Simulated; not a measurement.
A first try at the interaction energy of a dimer with the counterpoise correction of CH4BN, SMILES BN=C, using the program through its Python package.

`ch4bn_dimer.py`
```python
import dft

FIRST = [
    ("B", (-0.9732, 0.2404, -0.6315)),
    ("N", (-0.1429, -0.7277, 0.0515)),
    ("C", (0.9177, -0.3879, 0.6313)),
    ("H", (-1.9401, -0.0603, -1.1783)),
    ("H", (-0.7289, 1.4244, -0.6805)),
    ("H", (1.5509, -1.1346, 1.1296)),
    ("H", (1.3168, 0.6457, 0.6777)),
]
SECOND = [
    ("B", (3.2778, -2.0965, 2.5206)),
    ("N", (3.8645, -1.0421, 3.3189)),
    ("C", (3.3787, -0.7134, 4.4291)),
    ("H", (3.7051, -2.3977, 1.4955)),
    ("H", (2.311, -2.7408, 2.8585)),
    ("H", (3.8204, 0.1023, 5.0175)),
    ("H", (2.4843, -1.1738, 4.8958)),
]

def energy(atoms, ghosts=()):
    molecule = dft.Crystal.molecule()
    for symbol, xyz in atoms:
        molecule = molecule.atom(symbol, xyz)
    calc = (
        molecule.calculation()
        .basis(gaussian="def2-SVP")
        .functional("PBE")
    )
    deck = calc.input()
    if ghosts:
        deck = deck.set(dft.key.basis.gaussian.ghost_atoms, [{"symbol": s, "position_ang": list(xyz)} for s, xyz in ghosts])
    return dft.Session.from_dict(deck).plan().execute().report["energy_ev"]


def main() -> None:
    both = energy(FIRST + SECOND)
    alone = energy(FIRST) + energy(SECOND)
    ghosted = energy(FIRST, SECOND) + energy(SECOND, FIRST)
    print(f"dimer {both:.6f} eV")
    print(f"interaction, uncorrected   {23.060548 * (both - alone):8.3f} kcal/mol")
    print(f"interaction, counterpoise  {23.060548 * (both - ghosted):8.3f} kcal/mol")
    print(f"basis-set superposition    {23.060548 * (alone - ghosted):8.3f} kcal/mol")


if __name__ == "__main__":
    main()
```

Output of `python ch4bn_dimer.py`:
```text
Traceback (most recent call last):
  File "ch4bn_dimer.py", line 48, in <module>
    main()
    ~~~~^^
  File "ch4bn_dimer.py", line 38, in main
    both = energy(FIRST + SECOND)
  File "ch4bn_dimer.py", line 34, in energy
    return dft.Session.from_dict(deck).plan().execute().report["energy_ev"]
           ~~~~~~~~~~~~~~~~~~~~~~~~~~~~~~~~~~~~~~~~~~~~~~~~~~~~~~^^^^^^^^^^^^^
KeyError: 'energy_ev'
```

Why does it end like this?

The fault: the report has no such key (the free energy stands under free_energy_ev). The correction:

```diff
--- before
+++ after
@@ -33,3 +33,3 @@
         deck = deck.set(dft.key.basis.gaussian.ghost_atoms, [{"symbol": s, "position_ang": list(xyz)} for s, xyz in ghosts])
-    return dft.Session.from_dict(deck).plan().execute().report["energy_ev"]
+    return dft.Session.from_dict(deck).plan().execute().report["free_energy_ev"]
```

After the fix:

```console
$ python ch4bn_dimer.py
dimer -6520.132854 eV
interaction, uncorrected     -0.652 kcal/mol
interaction, counterpoise    -0.360 kcal/mol
basis-set superposition       0.292 kcal/mol
```

Total energies depend on the basis set; only differences at equal settings carry meaning. The dimer is a generated trial pose of unrelaxed monomers, not a minimum, so the figure is no binding energy, and the basis set is small. This level lacks the dispersion part of the attraction (electrostatics and induction are there), which can decide the sign where the interaction is weak. Hardware and time: 9.4 s on 1 thread of Arm Neoverse V2 (shared host), peak memory 0.2 GiB.

(Lines on the test bed's own set-up are left out of the output.)
